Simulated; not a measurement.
# CdSe: one candidate structure, part 3 of 3

Aim: relax CdSe from this start, AuCd (B19) type (Pmma, No. 51), and see where it ends.

DFT PBE, scalar-relativistic, plane waves, PAW. Earlier steps stand in the parts before.

## 5. Relaxing again on a mesh for the new cell

input.yaml reads:

```yaml
crystal:
  lattice:
    - [3.8857809826, 0.0, 0.0]
    - [0.0, 3.8041839948, 0.0]
    - [0.0, 0.0, 8.4757607111]
  atoms:
    - { symbol: Cd, position: [0.75, 0.0, 0.7508462715] }
    - { symbol: Cd, position: [0.25, 0.0, 0.2491537285] }
    - { symbol: Se, position: [0.75, 0.5, 0.2494097391] }
    - { symbol: Se, position: [0.25, 0.5, 0.7505902609] }
basis:
  ecutwfc: 420
kpoints:
  mp_grid: { grid: [12, 12, 6] }
hamiltonian:
  xc: pbe
scf:
  occupations: { method: gaussian, width: 0.1 }
output:
  forces: true
  stress: true
  eigenvalues: true
  write_density: true
  write_potential: true
  elf: true
  volumetric_format: npy
relax:
  adjacent_minimum: "off"
  f_tol: 0.01
  max_steps: 80
  cell: { stress_tol: 0.05 }
```

Started as:

```sh
dft run input.yaml --threads 1 --pin off --max-ram 2560MiB --backend cpu --events-out ev --progress --plain --runs-dir out
```

Log, cut to the lines that bear on the results:

```text
Warning: RAYON_NUM_THREADS=1 ignored (pool sized by the plan → 1); use --threads N
[...]
Pseudopotentials: kind: paw
Pseudopotential: Cd, paw, valence charge 20, recommended cutoff 420 eV (normal), Cd.paw
Pseudopotential: Se, paw, valence charge 16, recommended cutoff 420 eV (normal), Se.paw
Functional definition: PBE
[...]
Crystal: 4 atoms, lattice volume = 125.291 Å³
[...]
  cell:  # Å, volume = 125.2882 Å³
    - [3.8773760250729974, 0.0, 0.0]
    - [0.0, 3.8126210366494147, 0.0]
    - [0.0, 0.0, 8.475170589397408]
  atoms:
    - { symbol: Cd, position: [0.75, 1.996915042114943e-37, 0.7504011224319191] }
    - { symbol: Cd, position: [0.24999999999999997, 1.996915042114943e-37, 0.24959887756808097] }
    - { symbol: Se, position: [0.75, 0.5, 0.2498904869411369] }
    - { symbol: Se, position: [0.24999999999999997, 0.5, 0.7501095130588631] }
```

It took 77 s on 1 thread of AMD EPYC 9R45 (Zen 5), shared host; peak memory 0.95 GiB.

Relaxation path:

| step | E - E(step 1) (eV/cell) | largest force component (eV/Å) | pressure (GPa) | volume (Å³) |
| --- | --- | --- | --- | --- |
| 1 | 0.0000 | 0.0011 | 0.01 | 125.29 |
| 2 | -0.0002 | 0.0008 | -0.01 | 125.30 |
| 3 | -0.0002 | 0.0004 | 0.01 | 125.29 |
| 4 | -0.0002 | 0.0004 | 0.01 | 125.29 |

Step 1 is the start. Step 4 repeats the geometry before it on a plane-wave basis chosen anew for that cell, so its energy need not be comparable with the rows above.

|  | before | after | change |
| --- | --- | --- | --- |
| a (Å) | 3.886 | 3.877 | -0.2 % |
| b (Å) | 3.804 | 3.813 | +0.2 % |
| c (Å) | 8.476 | 8.475 | 0.0 % |
| volume (Å³/atom) | 31.32 | 31.32 | 0.0 % |
| shortest distance (Å) | 2.719 | 2.719 | 0.0 % |
| space group (0.01 Å) | Pmma | Pmma | same |

Forces and stress were held to the start's 8 operations: a distortion of lower symmetry was not tested.

Density in a lattice plane of the grid's cell (edges 3.81 and 8.48 Å, at 0.250 of the third edge), which holds Cd and Se.

Ten even steps from '0' (0.01 e/Å³) to '9' (42.48 e/Å³):
```
0000000000
0000000000
0000000000
0000020000
0000292000
0000020000
0000000000
0000000000
0000000000
0000000000
0000000000
0000000000
0000000000
2100000001
6300000003
3100000001
0000000000
0000000000
0000000000
0000000000
```
Columns run along the first of these edges and rows up along the second, over one cell in 10 and 20 even steps from the bottom left corner. Atoms in the plane (fractional): Cd at (0.00, 0.25), Se at (0.50, 0.75).

ELF in the same plane.

Ten even steps from '0' (0.01) to '9' (0.91):
```
0013565310
0147898741
0168999861
0268757862
0268414862
0268757862
0168999861
0147898741
0013565310
0000000000
0000000000
1110000011
3311000113
7531101135
9741101147
7531101135
4311000113
1110000011
0000000000
0000000000
```
Columns run along the first of these edges and rows up along the second, over one cell in 10 and 20 even steps from the bottom left corner. Atoms in the plane (fractional): Cd at (0.00, 0.25), Se at (0.50, 0.75).

Both are smooth fields of the valence electrons: close to the nuclei they are not physical.

Outside the cores ELF peaks at 0.86 beside Se, off the lines to its neighbours, 0.9 Å from Se.

## 6. A run with other settings

input.yaml: that of step 5 with these lines changed.

```diff
@@ -13,3 +13,3 @@
 kpoints:
-  mp_grid: { grid: [12, 12, 6] }
+  mp_grid: { grid: [1, 1, 1] }
 hamiltonian:
@@ -18,10 +18,7 @@
   occupations: { method: gaussian, width: 0.1 }
+  max_iter: 100
 output:
   forces: true
+  eigenvalues: true
   stress: true
-  eigenvalues: true
-  write_density: true
-  write_potential: true
-  elf: true
-  volumetric_format: npy
 relax:
```

Started as:

```sh
dft run input.yaml --threads 1 --pin off --max-ram 2560MiB --backend cpu --events-out ev --progress --plain --runs-dir out
```

Log, cut to the lines that bear on the results:

```text
Warning: RAYON_NUM_THREADS=1 ignored (pool sized by the plan → 1); use --threads N
[...]
[... 4 set-up lines as earlier in the session ...]
[...]
Crystal: 4 atoms, lattice volume = 125.291 Å³
[...]
  cell:  # Å, volume = 164.8713 Å³
    - [3.636365657250517, 0.0, 0.0]
    - [0.0, 3.635841231047937, 0.0]
    - [0.0, 0.0, 12.470178665479189]
  atoms:
    - { symbol: Cd, position: [0.75, 3.522604484349763e-37, 0.7500958296945486] }
    - { symbol: Cd, position: [0.25, 7.477809519409146e-37, 0.24990417030545112] }
    - { symbol: Se, position: [0.75, 0.49999999999999994, 0.24990435966683272] }
    - { symbol: Se, position: [0.25, 0.49999999999999994, 0.7500956403331673] }
```

Run time: 8 s. Hardware: 1 thread of AMD EPYC 9R45 (Zen 5), shared host; peak memory 0.37 GiB.

## 7. Checking the result

This run ends as converged. Convergence says nothing about whether the input makes sense.

In the input, kpoints.mp_grid.grid is [1, 1, 1]. One k-point can't sample the Brillouin zone of so small a cell.

To undo it: set kpoints.mp_grid.grid to [12, 12, 6].

| run | ending | energy change | pressure (GPa) | gap (eV) | force (eV/Å) | cycles | time |
| --- | --- | --- | --- | --- | --- | --- | --- |
| step 5 | converged | 0 | 0.0 | 0.00 | 0.00 | - | 77 s |
| altered | converged | +1.36 eV/atom | 0.0 | 1.84 | 0.00 | - | 8 s |

Changing the k-point mesh moves the energy by +1.36 eV/atom, and a gap of 1.84 eV opens on the mesh and the final volume goes from 125.29 to 164.87 Å³. The energy is not variational in the mesh, so the sign tells nothing. A gap read on a mesh depends on which points the mesh holds, and a coarse mesh shifts the density too.

## 8. Results

What follows sums up all 3 parts. Changes of volume or cell count from the first structure of part 1.

Formation energies count from the elements, computed with the same settings in runs not shown here.

| quantity | value |
| --- | --- |
| cell | a = 3.877 Å, b = 3.813 Å, c = 8.475 Å, α = 90.00°, β = 90.00°, γ = 90.00° |
| space group | Pmma (No. 51) |
| volume | 31.32 Å³/atom |
| gap on the mesh | none (metal) |
| formation energy from the elements | -0.218 eV/atom |

**Reading.** The space group stayed Pmma, and from the first guess the volume went from 29.07 to 31.32 Å³/atom. With -0.22 eV/atom it lies under the elements, which doesn't yet make it stable against other compounds of them. The final runs have no spin polarisation, so no magnetic state was tried and one may lie lower. Layers here are held mostly by dispersion, which this level lacks, so their spacing and the stiffness across them are unreliable there.

These are semilocal Kohn-Sham gaps, which aren't the measured quantity. Such gaps usually fall short of the measured ones.
